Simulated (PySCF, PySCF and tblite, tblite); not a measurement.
# C₇H₁₅B: conformers and averaged spectra, part 2 of 4

PySCF and tblite. Atoms count from 0. Earlier steps stand in the parts before.

## 7. Shieldings, conformer 1: PBE0/pcSseg-1 in chloroform

What the job is given:

```
{"job": {"xc": "PBE0", "basis": "pcSseg-1", "solvent": "chloroform", "kind": "nmr", "pop": true}, "charge": 0, "multiplicity": 1}
C      2.860152    -1.100601     0.462706
C      2.025493     0.068423    -0.043927
B      0.455947    -0.071529    -0.068707
C     -0.436826     1.218556    -0.225242
C     -1.862642     0.975600    -0.722069
C     -2.501348    -0.241297    -0.059930
C     -1.719229    -1.521390    -0.336339
C     -0.274484    -1.446123     0.160945
H      2.630879    -1.332662     1.515109
H      3.941250    -0.900055     0.402202
H      2.667194    -2.017963    -0.115137
H      2.295011     1.004425     0.479797
H      2.282803     0.289820    -1.101701
H     -0.474151     1.609451     0.815455
H      0.072900     2.015000    -0.794233
H     -1.844615     0.811691    -1.814733
H     -2.493229     1.866601    -0.564165
H     -3.541695    -0.355784    -0.406259
H     -2.559319    -0.074983     1.032229
H     -2.242769    -2.386742     0.103557
H     -1.714600    -1.698653    -1.426919
H     -0.255962    -1.533584     1.270581
H      0.323598    -2.307511    -0.180355
```

Output:

```text
coarse grid: 17992 points
cycle   1  E = -300.1072678007  dE =  6.423e-01  |g| = 5.229e-01  |ddm| = 4.045e+00
cycle   2  E = -300.0893590992  dE =  1.791e-02  |g| = 5.971e-01  |ddm| = 1.063e+00
cycle   3  E = -300.1844687143  dE = -9.511e-02  |g| = 3.757e-02  |ddm| = 5.968e-01
cycle   4  E = -300.1847174101  dE = -2.487e-04  |g| = 1.685e-02  |ddm| = 4.995e-02
cycle   5  E = -300.1847794177  dE = -6.201e-05  |g| = 5.911e-03  |ddm| = 1.932e-02
cycle   6  E = -300.1847882990  dE = -8.881e-06  |g| = 3.842e-04  |ddm| = 5.282e-03
final grid: 170248 points
cycle   7  E = -300.2305569853  dE = -5.179e-05  |g| = 9.114e-03  |ddm| = 3.485e-02
cycle   8  E = -300.2305490562  dE =  7.929e-06  |g| = 1.076e-02  |ddm| = 1.725e-02
cycle   9  E = -300.2305789939  dE = -2.994e-05  |g| = 4.289e-04  |ddm| = 9.446e-03
cycle  10  E = -300.2305790287  dE = -3.476e-08  |g| = 1.852e-04  |ddm| = 5.698e-04
cycle  11  E = -300.2305790370  dE = -8.299e-09  |g| = 4.203e-05  |ddm| = 1.895e-04
cycle  12  E = -300.2305790374  dE = -4.413e-10  |g| = 4.980e-06  |ddm| = 4.348e-05
converged SCF energy = -300.2305790374

GIAO shielding tensors (ppm)
atom      isotropic    diamagn.    paramagn.     s11        s22        s33       span
  0 C      175.196     244.491     -69.295    169.228    171.643    184.717     15.490
  1 C      160.621     254.178     -93.557    140.140    165.643    176.079     35.939
  2 B       14.547     188.026    -173.479    -44.171    -31.640    119.454    163.626
  3 C      155.910     253.241     -97.331    138.028    156.108    173.595     35.567
  4 C      158.187     245.355     -87.168    150.103    155.124    169.333     19.230
  5 C      154.735     246.997     -92.263    150.588    156.262    157.353      6.765
  6 C      158.491     244.949     -86.458    150.274    155.576    169.624     19.350
  7 C      158.913     253.402     -94.489    137.273    156.960    182.506     45.232
  8 H       30.552      29.374       1.179     26.465     28.881     36.311      9.846
  9 H       30.250      26.563       3.687     25.177     28.008     37.566     12.389
 10 H       30.047      29.323       0.724     25.506     29.483     35.153      9.647
 11 H       29.921      32.445      -2.525     24.956     30.545     34.261      9.305
 12 H       30.350      31.600      -1.251     25.586     30.173     35.290      9.705
 13 H       30.596      32.034      -1.438     26.291     29.980     35.518      9.227
 14 H       29.785      32.444      -2.659     25.099     29.633     34.624      9.525
 15 H       30.016      30.369      -0.354     26.070     28.564     35.413      9.343
 16 H       29.515      29.172       0.343     24.153     28.059     36.333     12.180
 17 H       29.596      28.316       1.280     24.656     27.782     36.348     11.692
 18 H       29.999      30.427      -0.428     26.339     28.530     35.127      8.787
 19 H       29.449      28.861       0.588     24.019     28.213     36.115     12.095
 20 H       29.989      30.128      -0.139     25.790     28.705     35.473      9.683
 21 H       30.648      31.917      -1.269     25.637     30.620     35.687     10.050
 22 H       29.339      32.503      -3.164     23.728     29.400     34.889     11.160
```

Run time: 51 s. Hardware: 1 thread of Intel Xeon, shared host; peak memory 1.2 GiB.

This run: HOMO -7.53 eV, LUMO -0.08 eV; dipole 0.13 D.

## 8. Single-point energy, conformer 1: B3LYP/def2-SVPD in chloroform

Changed since step 7:

```diff
@@ -1,2 +1,2 @@
-{"job": {"xc": "PBE0", "basis": "pcSseg-1", "solvent": "chloroform", "kind": "nmr", "pop": true}, "charge": 0, "multiplicity": 1}
+{"job": {"xc": "B3LYP", "basis": "def2-SVPD", "solvent": "chloroform", "kind": "sp"}, "charge": 0, "multiplicity": 1}
 C      2.860152    -1.100601     0.462706
```

Output:

```text
coarse grid: 17992 points
cycle   1  E = -300.2970805692  dE =  5.141e-01  |g| = 5.859e-01  |ddm| = 8.319e+00
cycle   2  E = -300.2471040688  dE =  4.998e-02  |g| = 7.318e-01  |ddm| = 2.259e+00
cycle   3  E = -300.3949781113  dE = -1.479e-01  |g| = 4.946e-02  |ddm| = 1.134e+00
cycle   4  E = -300.3954635377  dE = -4.854e-04  |g| = 2.202e-02  |ddm| = 1.806e-01
cycle   5  E = -300.3955739299  dE = -1.104e-04  |g| = 7.651e-03  |ddm| = 4.717e-02
cycle   6  E = -300.3955892969  dE = -1.537e-05  |g| = 7.648e-04  |ddm| = 1.525e-02
cycle   7  E = -300.3955894437  dE = -1.467e-07  |g| = 2.317e-04  |ddm| = 2.097e-03
final grid: 170248 points
cycle   8  E = -300.4560464071  dE = -7.907e-05  |g| = 6.298e-03  |ddm| = 2.156e-01
cycle   9  E = -300.4560410251  dE =  5.382e-06  |g| = 7.757e-03  |ddm| = 2.252e-02
cycle  10  E = -300.4560568450  dE = -1.582e-05  |g| = 4.193e-04  |ddm| = 1.163e-02
cycle  11  E = -300.4560568815  dE = -3.651e-08  |g| = 2.004e-04  |ddm| = 1.435e-03
cycle  12  E = -300.4560568916  dE = -1.007e-08  |g| = 4.597e-05  |ddm| = 3.981e-04
cycle  13  E = -300.4560568921  dE = -5.278e-10  |g| = 1.114e-05  |ddm| = 1.108e-04
converged SCF energy = -300.4560568921
```

It took 34 s on 1 thread of Intel Xeon, shared host.

This run: HOMO -7.31 eV, LUMO -0.31 eV; dipole 0.11 D.

## 9. Shieldings, conformer 2: PBE0/pcSseg-1 in chloroform

What the job is given:

```
{"job": {"xc": "PBE0", "basis": "pcSseg-1", "solvent": "chloroform", "kind": "nmr", "pop": false}, "charge": 0, "multiplicity": 1}
C     -2.661335    -0.460234     1.140849
C     -2.123676    -0.202057    -0.275244
B     -0.549834    -0.199901    -0.191012
C      0.273863    -1.523423    -0.403285
C      1.678458    -1.530668     0.202958
C      2.401013    -0.201698     0.003251
C      1.650453     0.963419     0.641729
C      0.244210     1.133826     0.063335
H     -2.336145     0.320017     1.847884
H     -2.310551    -1.426363     1.538435
H     -3.762130    -0.480102     1.162668
H     -2.496682    -0.990588    -0.950917
H     -2.517741     0.761818    -0.640238
H     -0.303281    -2.423550    -0.130427
H      0.348162    -1.577296    -1.512222
H      2.283520    -2.355736    -0.208635
H      1.602999    -1.728430     1.287450
H      2.521618    -0.009827    -1.079527
H      3.421052    -0.263024     0.416672
H      1.574359     0.777404     1.728222
H      2.235875     1.892335     0.538788
H     -0.351019     1.875046     0.623802
H      0.314121     1.563529    -0.960693
```

Output:

```text
coarse grid: 17992 points
cycle   1  E = -300.1070002609  dE =  6.368e-01  |g| = 5.185e-01  |ddm| = 4.054e+00
cycle   2  E = -300.0877245248  dE =  1.928e-02  |g| = 5.977e-01  |ddm| = 1.049e+00
cycle   3  E = -300.1828665047  dE = -9.514e-02  |g| = 3.766e-02  |ddm| = 5.875e-01
cycle   4  E = -300.1831257698  dE = -2.593e-04  |g| = 1.552e-02  |ddm| = 4.804e-02
cycle   5  E = -300.1831759388  dE = -5.017e-05  |g| = 6.027e-03  |ddm| = 1.787e-02
cycle   6  E = -300.1831850610  dE = -9.122e-06  |g| = 4.460e-04  |ddm| = 5.301e-03
final grid: 170248 points
cycle   7  E = -300.2290736128  dE = -4.994e-05  |g| = 9.352e-03  |ddm| = 3.785e-02
cycle   8  E = -300.2290646996  dE =  8.913e-06  |g| = 1.114e-02  |ddm| = 1.749e-02
cycle   9  E = -300.2290967951  dE = -3.210e-05  |g| = 3.986e-04  |ddm| = 9.537e-03
cycle  10  E = -300.2290968251  dE = -3.007e-08  |g| = 1.652e-04  |ddm| = 5.184e-04
cycle  11  E = -300.2290968315  dE = -6.377e-09  |g| = 4.619e-05  |ddm| = 1.774e-04
cycle  12  E = -300.2290968320  dE = -5.341e-10  |g| = 5.879e-06  |ddm| = 4.667e-05
converged SCF energy = -300.2290968320

GIAO shielding tensors (ppm)
atom      isotropic    diamagn.    paramagn.     s11        s22        s33       span
  0 C      177.505     246.481     -68.976    168.394    177.685    186.436     18.042
  1 C      163.564     252.451     -88.887    155.848    163.047    171.797     15.949
  2 B       16.168     188.112    -171.944    -44.790    -27.980    121.274    166.064
  3 C      156.261     252.566     -96.305    139.206    155.946    173.630     34.423
  4 C      157.766     245.414     -87.648    150.109    154.587    168.603     18.494
  5 C      155.064     247.030     -91.966    150.793    157.123    157.276      6.483
  6 C      157.763     245.481     -87.718    150.101    154.574    168.614     18.513
  7 C      156.200     252.279     -96.079    139.081    155.911    173.607     34.527
  8 H       30.626      30.191       0.435     25.888     29.651     36.339     10.451
  9 H       30.625      29.839       0.786     25.878     29.676     36.320     10.442
 10 H       29.952      26.634       3.317     25.561     26.987     37.308     11.747
 11 H       30.288      31.592      -1.304     27.127     28.408     35.330      8.203
 12 H       30.285      31.933      -1.649     27.123     28.404     35.327      8.203
 13 H       29.594      31.860      -2.266     25.434     29.016     34.333      8.898
 14 H       30.573      31.201      -0.627     25.964     29.962     35.793      9.828
 15 H       29.453      28.758       0.695     24.099     28.039     36.220     12.121
 16 H       30.013      30.365      -0.352     26.137     28.693     35.209      9.071
 17 H       29.988      30.398      -0.410     26.238     28.478     35.249      9.011
 18 H       29.604      28.502       1.102     24.681     27.764     36.366     11.684
 19 H       30.015      30.665      -0.649     26.142     28.694     35.209      9.068
 20 H       29.454      29.347       0.107     24.098     28.043     36.221     12.123
 21 H       29.593      32.379      -2.786     25.435     29.016     34.329      8.894
 22 H       30.571      31.542      -0.970     25.968     29.962     35.784      9.816
```

It took 42 s on 1 thread of Intel Xeon, shared host; peak memory 1.2 GiB.

In short: HOMO -7.54 eV, LUMO -0.17 eV; dipole 0.14 D.

## 10. Single-point energy, conformer 2: B3LYP/def2-SVPD in chloroform

Changed since step 9:

```diff
@@ -1,2 +1,2 @@
-{"job": {"xc": "PBE0", "basis": "pcSseg-1", "solvent": "chloroform", "kind": "nmr", "pop": false}, "charge": 0, "multiplicity": 1}
+{"job": {"xc": "B3LYP", "basis": "def2-SVPD", "solvent": "chloroform", "kind": "sp"}, "charge": 0, "multiplicity": 1}
 C     -2.661335    -0.460234     1.140849
```

Output:

```text
coarse grid: 17992 points
cycle   1  E = -300.2974011037  dE =  5.085e-01  |g| = 5.815e-01  |ddm| = 8.120e+00
cycle   2  E = -300.2456568944  dE =  5.174e-02  |g| = 7.331e-01  |ddm| = 2.249e+00
cycle   3  E = -300.3937431592  dE = -1.481e-01  |g| = 5.003e-02  |ddm| = 1.196e+00
cycle   4  E = -300.3942612049  dE = -5.180e-04  |g| = 2.044e-02  |ddm| = 1.880e-01
cycle   5  E = -300.3943531256  dE = -9.192e-05  |g| = 7.702e-03  |ddm| = 4.465e-02
cycle   6  E = -300.3943684872  dE = -1.536e-05  |g| = 8.936e-04  |ddm| = 1.475e-02
cycle   7  E = -300.3943686985  dE = -2.113e-07  |g| = 2.218e-04  |ddm| = 2.225e-03
final grid: 170248 points
cycle   8  E = -300.4550330451  dE = -7.594e-05  |g| = 6.546e-03  |ddm| = 2.306e-01
cycle   9  E = -300.4550269439  dE =  6.101e-06  |g| = 8.139e-03  |ddm| = 2.541e-02
cycle  10  E = -300.4550443631  dE = -1.742e-05  |g| = 4.278e-04  |ddm| = 1.245e-02
cycle  11  E = -300.4550444036  dE = -4.057e-08  |g| = 1.833e-04  |ddm| = 1.456e-03
cycle  12  E = -300.4550444120  dE = -8.353e-09  |g| = 4.657e-05  |ddm| = 4.033e-04
cycle  13  E = -300.4550444125  dE = -5.330e-10  |g| = 1.248e-05  |ddm| = 1.095e-04
converged SCF energy = -300.4550444125
```

It took 37 s on 1 thread of Intel Xeon, shared host.

This run: HOMO -7.32 eV, LUMO -0.41 eV; dipole 0.14 D.

## 11. Shieldings, conformer 3: PBE0/pcSseg-1 in chloroform

What the job is given:

```
{"job": {"xc": "PBE0", "basis": "pcSseg-1", "solvent": "chloroform", "kind": "nmr", "pop": false}, "charge": 0, "multiplicity": 1}
C     -2.962673     0.696880     0.621697
C     -2.122067    -0.496805     0.188733
B     -0.579783    -0.288192    -0.041359
C      0.201454     1.019897     0.357550
C      1.538629     1.125402    -0.373806
C      2.453630    -0.083006    -0.136878
C      1.713004    -1.429769    -0.016177
C      0.318873    -1.429869    -0.653339
H     -4.020632     0.432602     0.776026
H     -2.935435     1.502632    -0.129415
H     -2.593158     1.128815     1.565296
H     -2.184620    -1.307853     0.944029
H     -2.541768    -0.973633    -0.718016
H     -0.408279     1.931201     0.237816
H      0.366582     0.940457     1.454108
H      2.077760     2.048662    -0.105208
H      1.330746     1.213095    -1.454355
H      3.044700     0.079655     0.779712
H      3.189707    -0.130463    -0.955980
H      2.339349    -2.233175    -0.436739
H      1.596996    -1.685239     1.051086
H      0.401499    -1.202443    -1.737025
H     -0.148832    -2.427103    -0.601461
```

Output:

```text
coarse grid: 17992 points
cycle   1  E = -300.1008112152  dE =  6.298e-01  |g| = 5.206e-01  |ddm| = 4.065e+00
cycle   2  E = -300.0830893197  dE =  1.772e-02  |g| = 5.945e-01  |ddm| = 1.055e+00
cycle   3  E = -300.1772283627  dE = -9.414e-02  |g| = 3.905e-02  |ddm| = 5.955e-01
cycle   4  E = -300.1774989787  dE = -2.706e-04  |g| = 1.719e-02  |ddm| = 5.218e-02
cycle   5  E = -300.1775634950  dE = -6.452e-05  |g| = 6.005e-03  |ddm| = 1.981e-02
cycle   6  E = -300.1775726462  dE = -9.151e-06  |g| = 4.091e-04  |ddm| = 5.322e-03
final grid: 170248 points
cycle   7  E = -300.2243333506  dE = -5.160e-05  |g| = 9.376e-03  |ddm| = 3.568e-02
cycle   8  E = -300.2243248215  dE =  8.529e-06  |g| = 1.110e-02  |ddm| = 1.784e-02
cycle   9  E = -300.2243566242  dE = -3.180e-05  |g| = 4.647e-04  |ddm| = 9.713e-03
cycle  10  E = -300.2243566652  dE = -4.105e-08  |g| = 1.931e-04  |ddm| = 6.186e-04
cycle  11  E = -300.2243566743  dE = -9.054e-09  |g| = 4.534e-05  |ddm| = 2.000e-04
cycle  12  E = -300.2243566748  dE = -5.073e-10  |g| = 5.899e-06  |ddm| = 4.548e-05
converged SCF energy = -300.2243566748

GIAO shielding tensors (ppm)
atom      isotropic    diamagn.    paramagn.     s11        s22        s33       span
  0 C      174.429     244.863     -70.433    167.717    171.995    183.576     15.859
  1 C      161.080     253.515     -92.435    139.059    167.625    176.557     37.498
  2 B       10.138     187.870    -177.733    -49.063    -36.990    116.466    165.530
  3 C      161.335     253.049     -91.714    141.297    159.319    183.387     42.090
  4 C      165.546     246.100     -80.554    158.508    166.331    171.799     13.291
  5 C      161.928     244.609     -82.681    149.093    167.599    169.090     19.997
  6 C      167.184     246.145     -78.961    155.744    168.943    176.865     21.121
  7 C      160.516     253.090     -92.574    145.809    158.946    176.794     30.985
  8 H       30.214      26.524       3.691     25.083     28.044     37.515     12.432
  9 H       30.279      29.546       0.733     26.250     28.730     35.858      9.608
 10 H       30.202      29.670       0.532     25.859     29.368     35.378      9.519
 11 H       30.136      31.357      -1.221     25.329     30.070     35.009      9.679
 12 H       29.779      31.419      -1.640     24.743     30.226     34.366      9.623
 13 H       29.557      32.906      -3.349     23.869     29.466     35.336     11.467
 14 H       30.612      31.970      -1.357     25.513     30.384     35.940     10.427
 15 H       29.658      29.481       0.178     24.270     28.292     36.412     12.142
 16 H       30.030      31.316      -1.287     25.793     28.258     36.038     10.245
 17 H       29.685      28.960       0.725     24.550     28.334     36.171     11.621
 18 H       29.560      28.522       1.039     24.214     28.199     36.268     12.053
 19 H       29.586      28.892       0.695     24.071     28.257     36.430     12.359
 20 H       30.200      30.978      -0.778     25.511     28.709     36.380     10.868
 21 H       30.478      31.572      -1.093     25.866     29.662     35.907     10.040
 22 H       30.100      32.106      -2.006     25.533     29.598     35.168      9.635
```

Run time: 45 s. Hardware: 1 thread of Intel Xeon, shared host; peak memory 1.2 GiB.

In short: HOMO -7.54 eV, LUMO -0.08 eV; dipole 0.12 D.

## 12. Single-point energy, conformer 3: B3LYP/def2-SVPD in chloroform

Changed since step 11:

```diff
@@ -1,2 +1,2 @@
-{"job": {"xc": "PBE0", "basis": "pcSseg-1", "solvent": "chloroform", "kind": "nmr", "pop": false}, "charge": 0, "multiplicity": 1}
+{"job": {"xc": "B3LYP", "basis": "def2-SVPD", "solvent": "chloroform", "kind": "sp"}, "charge": 0, "multiplicity": 1}
 C     -2.962673     0.696880     0.621697
```

Output:

```text
coarse grid: 17992 points
cycle   1  E = -300.2910297156  dE =  5.022e-01  |g| = 5.838e-01  |ddm| = 8.297e+00
cycle   2  E = -300.2412913809  dE =  4.974e-02  |g| = 7.297e-01  |ddm| = 2.261e+00
cycle   3  E = -300.3880547844  dE = -1.468e-01  |g| = 5.148e-02  |ddm| = 1.135e+00
cycle   4  E = -300.3885841730  dE = -5.294e-04  |g| = 2.250e-02  |ddm| = 1.931e-01
cycle   5  E = -300.3886997199  dE = -1.155e-04  |g| = 7.751e-03  |ddm| = 4.796e-02
cycle   6  E = -300.3887154695  dE = -1.575e-05  |g| = 8.043e-04  |ddm| = 1.494e-02
cycle   7  E = -300.3887156322  dE = -1.627e-07  |g| = 2.327e-04  |ddm| = 2.164e-03
final grid: 170248 points
cycle   8  E = -300.4502673067  dE = -7.651e-05  |g| = 6.615e-03  |ddm| = 2.294e-01
cycle   9  E = -300.4502612696  dE =  6.037e-06  |g| = 8.183e-03  |ddm| = 2.609e-02
cycle  10  E = -300.4502788370  dE = -1.757e-05  |g| = 4.680e-04  |ddm| = 1.237e-02
cycle  11  E = -300.4502788844  dE = -4.737e-08  |g| = 2.010e-04  |ddm| = 1.523e-03
cycle  12  E = -300.4502788945  dE = -1.011e-08  |g| = 4.993e-05  |ddm| = 4.185e-04
cycle  13  E = -300.4502788951  dE = -6.198e-10  |g| = 1.146e-05  |ddm| = 1.193e-04
converged SCF energy = -300.4502788951
```

Run time: 36 s. Hardware: 1 thread of Intel Xeon, shared host.

This run: HOMO -7.32 eV, LUMO -0.28 eV; dipole 0.10 D.

(Continued in part 3 of 4.)
